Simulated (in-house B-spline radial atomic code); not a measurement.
# Pa⁴⁵⁺: excited configurations

Wanted: excitation energies of Pa⁴⁵⁺ as differences of total energies (ΔSCF).

Method: Dirac-Hartree-Fock, average of configuration, Fermi nucleus, basis-set limit. Code: in-house B-spline radial atomic code version 1.

## Step 1: The system

- element: protactinium (Z = 91)
- charge: +45
- electrons: 46
- configuration: [Kr] 4d10
- Hamiltonian: Dirac-Coulomb
- nucleus: Fermi, rms radius 5.700 fm

Outer shells as boxes (Hund's rule):

[Kr] 4d10
```
[Kr] core
4d [↑↓][↑↓][↑↓][↑↓][↑↓]
```

Input settings:

```ini
Z = 91
electrons = 46.0
configuration = [Kr] 4d10
hamiltonian = dirac
method = hf
spin_polarised = False
nucleus = fermi
rms_radius = 5.699522479557397
mass_number = 231
atomic_mass = 231.0358825
speed_of_light = 137.035999084
```

This reference run was done before. Its total energy is -25980.633446 hartree, and its levels are (the highest eight at most):

```csv
orbital,occupation,energy (eV),<r> (bohr)
3p3/2,4,-6232.14,0.1570
3d3/2,4,-5673.79,0.1355
3d5/2,6,-5500.51,0.1406
4s1/2,2,-3223.58,0.3069
4p1/2,2,-3060.94,0.3032
4p3/2,4,-2797.13,0.3301
4d3/2,4,-2538.71,0.3196
4d5/2,6,-2486.25,0.3274
```

## Step 2: Run with [Ar] 3d9 4s2 4p6 4d10 5g1

Settings: those of step 1 with these lines changed.

```diff
@@ -2,3 +2,3 @@
 electrons = 46.0
-configuration = [Kr] 4d10
+configuration = [Ar] 3d9 4s2 4p6 4d10 5g1
 hamiltonian = dirac
```

From the run's result record (rounded, not every field):

```text
status: converged
scf [iteration, energy, orbital gradient]:
  - [1, -25698.7981036, 9.92]
  - [2, -25816.9979344, 1.42]
  - [3, -25819.8140818, 0.593]
  - [4, -25820.2989505, 0.25]
  - [5, -25820.3972992, 0.0412]
  - [6, -25820.4001767, 0.000427]
  - [7, -25820.4001769, 1.96e-05]
  - [8, -25820.4001769, 1.93e-07]
energy [hartree]: {"total": -25820.4001769, "kinetic": 31682.3483598, "nuclear": -62895.1583032, "coulomb": 5757.08043694, "exact_exchange": -364.670670397}
breit [hartree]: {"gaunt": 39.43487, "retardation": -4.119178, "frequency_dependence": -0.954979}
qed [hartree]: {"self_energy": 32.31912, "uehling": -7.926514, "wichmann_kroll": 0.416645}
recoil [hartree]: 0.03660216
total_with_corrections [hartree]: -25761.1936019
orbitals [hartree, bohr; first row names the columns]:
  - ["name", "occ", "eps", "<r>"]
  - ["1s1/2", 2.0, -4247.694, 0.013879]
  - ["2s1/2", 2.0, -861.85299, 0.057455]
  - ["2p1/2", 2.0, -832.64631, 0.046655]
  - ["2p3/2", 4.0, -699.21671, 0.056685]
  - ["3s1/2", 2.0, -276.83892, 0.14798]
  - ["3p1/2", 2.0, -263.80636, 0.1391]
  - ["3p3/2", 4.0, -232.06223, 0.15629]
  - ["3d3/2", 3.6, -212.12936, 0.13541]
  - ["3d5/2", 5.4, -205.68132, 0.14052]
  - ["4s1/2", 2.0, -119.88706, 0.30477]
  - ["4p1/2", 2.0, -113.9515, 0.30076]
  - ["4p3/2", 4.0, -104.06947, 0.32739]
  - ["4d3/2", 4.0, -94.672083, 0.3156]
  - ["4d5/2", 6.0, -92.69561, 0.32323]
  - ["5g7/2", 0.44444, -44.07023, 0.5503]
  - ["5g9/2", 0.55556, -44.007878, 0.55197]
sum_r [bohr^k]: {"-1": 691.2872, "1": 9.181931, "2": 2.851419}
energy_minus_base [hartree]: 160.233269
energy_minus_base_with_corrections [hartree]: 159.978975
```

Wall time 1.2 s (1 thread, shared host).

energy_minus_base is the energy less that of the reference run.

## Step 3: [Kr] 4d9 8d1

Settings: those of step 2 with these lines changed.

```diff
@@ -2,3 +2,3 @@
 electrons = 46.0
-configuration = [Ar] 3d9 4s2 4p6 4d10 5g1
+configuration = [Kr] 4d9 8d1
 hamiltonian = dirac
```

From the record:

```text
status: converged
scf [iteration, energy, orbital gradient]:
  - [1, -25789.8838837, 10.3]
  - [2, -25904.0330013, 1.4]
  - [3, -25906.8693689, 0.567]
  - [4, -25907.3565971, 0.231]
  - [5, -25907.4545011, 0.0424]
  - [6, -25907.4575097, 0.000505]
  - [7, -25907.4575102, 1.08e-05]
  - [8, -25907.4575102, 1.38e-07]
energy [hartree]: {"total": -25907.4575102, "kinetic": 31767.4588264, "nuclear": -63095.7507629, "coulomb": 5791.05644335, "exact_exchange": -370.222017004}
breit [hartree]: {"gaunt": 39.66171, "retardation": -4.143051, "frequency_dependence": -0.9546593}
qed [hartree]: {"self_energy": 32.30596, "uehling": -7.923225, "wichmann_kroll": 0.4164725}
recoil [hartree]: 0.03652469
total_with_corrections [hartree]: -25848.0577795
orbitals [hartree, bohr; first row names the columns]:
  - ["name", "occ", "eps", "<r>"]
  - ["1s1/2", 2.0, -4245.415, 0.013879]
  - ["2s1/2", 2.0, -859.69824, 0.057476]
  - ["2p1/2", 2.0, -830.44379, 0.046673]
  - ["2p3/2", 4.0, -697.08524, 0.056718]
  - ["3s1/2", 2.0, -276.0335, 0.14838]
  - ["3p1/2", 2.0, -262.9352, 0.13953]
  - ["3p3/2", 4.0, -231.41632, 0.15683]
  - ["3d3/2", 4.0, -210.95206, 0.13551]
  - ["3d5/2", 6.0, -204.56842, 0.14064]
  - ["4s1/2", 2.0, -120.3176, 0.30592]
  - ["4p1/2", 2.0, -114.32122, 0.30207]
  - ["4p3/2", 4.0, -104.54005, 0.32872]
  - ["4d3/2", 3.6, -95.170645, 0.31773]
  - ["4d5/2", 5.4, -93.221091, 0.32535]
  - ["8d3/2", 0.4, -18.996454, 1.7558]
  - ["8d5/2", 0.6, -18.836631, 1.7713]
sum_r [bohr^k]: {"-1": 693.4915, "1": 10.24866, "2": 5.930123}
energy_minus_base [hartree]: 73.175936
energy_minus_base_with_corrections [hartree]: 73.1147973
```

It took 1.1 s on 1 thread, shared host.

## Step 4: [Ar] 3d10 4s2 4p5 4d10 7s1

Settings: those of step 3 with these lines changed.

```diff
@@ -2,3 +2,3 @@
 electrons = 46.0
-configuration = [Kr] 4d9 8d1
+configuration = [Ar] 3d10 4s2 4p5 4d10 7s1
 hamiltonian = dirac
```

From the record:

```text
status: converged
scf [iteration, energy, orbital gradient]:
  - [1, -25786.1969051, 11.2]
  - [2, -25899.9934838, 1.31]
  - [3, -25902.7856962, 0.538]
  - [4, -25903.2655743, 0.221]
  - [5, -25903.3625159, 0.0407]
  - [6, -25903.3654126, 0.000688]
  - [7, -25903.3654131, 8.54e-06]
  - [8, -25903.3654131, 6.78e-08]
energy [hartree]: {"total": -25903.3654131, "kinetic": 31754.8194528, "nuclear": -63091.7004283, "coulomb": 5802.71560777, "exact_exchange": -369.200045373}
breit [hartree]: {"gaunt": 39.57637, "retardation": -4.130696, "frequency_dependence": -0.9470244}
qed [hartree]: {"self_energy": 32.30246, "uehling": -7.925364, "wichmann_kroll": 0.4165408}
recoil [hartree]: 0.03654938
total_with_corrections [hartree]: -25844.0365781
orbitals [hartree, bohr; first row names the columns]:
  - ["name", "occ", "eps", "<r>"]
  - ["1s1/2", 2.0, -4245.4004, 0.013878]
  - ["2s1/2", 2.0, -859.43837, 0.057473]
  - ["2p1/2", 2.0, -830.20107, 0.046673]
  - ["2p3/2", 4.0, -696.81369, 0.056719]
  - ["3s1/2", 2.0, -275.73982, 0.14839]
  - ["3p1/2", 2.0, -262.61577, 0.13967]
  - ["3p3/2", 4.0, -231.10503, 0.15703]
  - ["3d3/2", 4.0, -210.67365, 0.13535]
  - ["3d5/2", 6.0, -204.29178, 0.14047]
  - ["4s1/2", 2.0, -119.89506, 0.30593]
  - ["4p1/2", 1.6667, -114.10952, 0.30196]
  - ["4p3/2", 3.3333, -104.34372, 0.32854]
  - ["4d3/2", 4.0, -94.814084, 0.31802]
  - ["4d5/2", 6.0, -92.867299, 0.32562]
  - ["7s1/2", 1.0, -28.693711, 1.2067]
sum_r [bohr^k]: {"-1": 693.447, "1": 9.694109, "2": 4.067311}
energy_minus_base [hartree]: 77.2680331
energy_minus_base_with_corrections [hartree]: 77.1359988
```

It took 0.94 s on 1 thread, shared host.

## Step 5: Configuration [Kr] 4d9 7f1

Settings: those of step 4 with these lines changed.

```diff
@@ -2,3 +2,3 @@
 electrons = 46.0
-configuration = [Ar] 3d10 4s2 4p5 4d10 7s1
+configuration = [Kr] 4d9 7f1
 hamiltonian = dirac
```

From the record:

```text
status: converged
scf [iteration, energy, orbital gradient]:
  - [1, -25794.3987609, 10.3]
  - [2, -25908.859539, 1.38]
  - [3, -25911.5766827, 0.564]
  - [4, -25912.0466178, 0.231]
  - [5, -25912.142231, 0.0415]
  - [6, -25912.145024, 0.000525]
  - [7, -25912.1450244, 1.02e-05]
  - [8, -25912.1450244, 1.23e-07]
energy [hartree]: {"total": -25912.1450244, "kinetic": 31771.9066144, "nuclear": -63115.0477498, "coulomb": 5801.26396082, "exact_exchange": -370.267849765}
breit [hartree]: {"gaunt": 39.65795, "retardation": -4.142677, "frequency_dependence": -0.9545929}
qed [hartree]: {"self_energy": 32.30559, "uehling": -7.92321, "wichmann_kroll": 0.4164717}
recoil [hartree]: 0.03652909
total_with_corrections [hartree]: -25852.7489691
orbitals [hartree, bohr; first row names the columns]:
  - ["name", "occ", "eps", "<r>"]
  - ["1s1/2", 2.0, -4245.2023, 0.013879]
  - ["2s1/2", 2.0, -859.47204, 0.057476]
  - ["2p1/2", 2.0, -830.22122, 0.046673]
  - ["2p3/2", 4.0, -696.85898, 0.056717]
  - ["3s1/2", 2.0, -275.7946, 0.14838]
  - ["3p1/2", 2.0, -262.69689, 0.13954]
  - ["3p3/2", 4.0, -231.17902, 0.15684]
  - ["3d3/2", 4.0, -210.71442, 0.13552]
  - ["3d5/2", 6.0, -204.3306, 0.14064]
  - ["4s1/2", 2.0, -120.10056, 0.30597]
  - ["4p1/2", 2.0, -114.10374, 0.30212]
  - ["4p3/2", 4.0, -104.32709, 0.32878]
  - ["4d3/2", 3.6, -94.955306, 0.31781]
  - ["4d5/2", 5.4, -93.006824, 0.32544]
  - ["7f5/2", 0.42857, -23.631961, 1.3303]
  - ["7f7/2", 0.57143, -23.555891, 1.3352]
sum_r [bohr^k]: {"-1": 693.7035, "1": 9.817909, "2": 4.451518}
energy_minus_base [hartree]: 68.4884218
energy_minus_base_with_corrections [hartree]: 68.4236077
```

Run time: 1.2 s. Hardware: 1 thread, shared host.

## Step 6: Run with [Ar] 3d9 4s2 4p6 4d10 8d1

Settings: those of step 5 with these lines changed.

```diff
@@ -2,3 +2,3 @@
 electrons = 46.0
-configuration = [Kr] 4d9 7f1
+configuration = [Ar] 3d9 4s2 4p6 4d10 8d1
 hamiltonian = dirac
```

From the record:

```text
status: converged
scf [iteration, energy, orbital gradient]:
  - [1, -25673.542309, 9.95]
  - [2, -25791.8360957, 1.45]
  - [3, -25794.7126344, 0.606]
  - [4, -25795.208655, 0.254]
  - [5, -25795.3086121, 0.0431]
  - [6, -25795.3116601, 0.000483]
  - [7, -25795.3116605, 1.57e-05]
  - [8, -25795.3116605, 1.44e-07]
energy [hartree]: {"total": -25795.3116605, "kinetic": 31657.717126, "nuclear": -62792.9710397, "coulomb": 5704.28650775, "exact_exchange": -364.344254527}
breit [hartree]: {"gaunt": 39.44462, "retardation": -4.120769, "frequency_dependence": -0.955121}
qed [hartree]: {"self_energy": 32.31977, "uehling": -7.926558, "wichmann_kroll": 0.4166474}
recoil [hartree]: 0.03651711
total_with_corrections [hartree]: -25736.0965537
orbitals [hartree, bohr; first row names the columns]:
  - ["name", "occ", "eps", "<r>"]
  - ["1s1/2", 2.0, -4248.8185, 0.013879]
  - ["2s1/2", 2.0, -862.99684, 0.057457]
  - ["2p1/2", 2.0, -833.78478, 0.046656]
  - ["2p3/2", 4.0, -700.36088, 0.056686]
  - ["3s1/2", 2.0, -278.03144, 0.14799]
  - ["3p1/2", 2.0, -264.99469, 0.13911]
  - ["3p3/2", 4.0, -233.25708, 0.1563]
  - ["3d3/2", 3.6, -213.31514, 0.13542]
  - ["3d5/2", 5.4, -206.86937, 0.14053]
  - ["4s1/2", 2.0, -121.06274, 0.30457]
  - ["4p1/2", 2.0, -115.12601, 0.30054]
  - ["4p3/2", 4.0, -105.22463, 0.32705]
  - ["4d3/2", 4.0, -95.828748, 0.31519]
  - ["4d5/2", 6.0, -93.847081, 0.32278]
  - ["8d3/2", 0.4, -19.038739, 1.752]
  - ["8d5/2", 0.6, -18.878224, 1.7674]
sum_r [bohr^k]: {"-1": 690.1643, "1": 10.38558, "2": 5.984233}
energy_minus_base [hartree]: 185.321786
energy_minus_base_with_corrections [hartree]: 185.076023
```

It took 1.1 s on 1 thread, shared host.

## Step 7: The excitation energies

| net move | configuration | energy above the reference (eV) | with Breit, QED, recoil (eV) | largest <r> (bohr) |
| --- | --- | --- | --- | --- |
| 4d → 7f | [Kr] 4d9 7f1 | 1863.66 | 1861.90 | 1.34 |
| 4d → 8d | [Kr] 4d9 8d1 | 1991.22 | 1989.55 | 1.77 |
| 4p → 7s | [Ar] 3d10 4s2 4p5 4d10 7s1 | 2102.57 | 2098.98 | 1.21 |
| 3d → 5g | [Ar] 3d9 4s2 4p6 4d10 5g1 | 4360.17 | 4353.25 | 0.552 |
| 3d → 8d | [Ar] 3d9 4s2 4p6 4d10 8d1 | 5042.86 | 5036.18 | 1.77 |

Quantum defects of the promoted electron, δ = n − ζ/√(−2ε) with ζ = 46 and ε its orbital energy in hartree:

| promotion | δ |
| --- | --- |
| 4d → 7f | 0.303 |
| 4d → 8d | 0.518 |
| 4p → 7s | 0.928 |
| 3d → 5g | 0.098 |
| 3d → 8d | 0.526 |

The energies run from 1863.66 eV (4d → 7f) to 5042.86 eV (3d → 8d). Koopmans' estimate of the ionisation threshold is 2486.25 eV; 2 configurations exceed it by over 2 % and could autoionise. Two partly filled shells share a symmetry and can mix in the average, which may lower the energy, for: 4d → 8d; 3d → 8d. These are averages over configurations, without correlation, not spectroscopic levels.
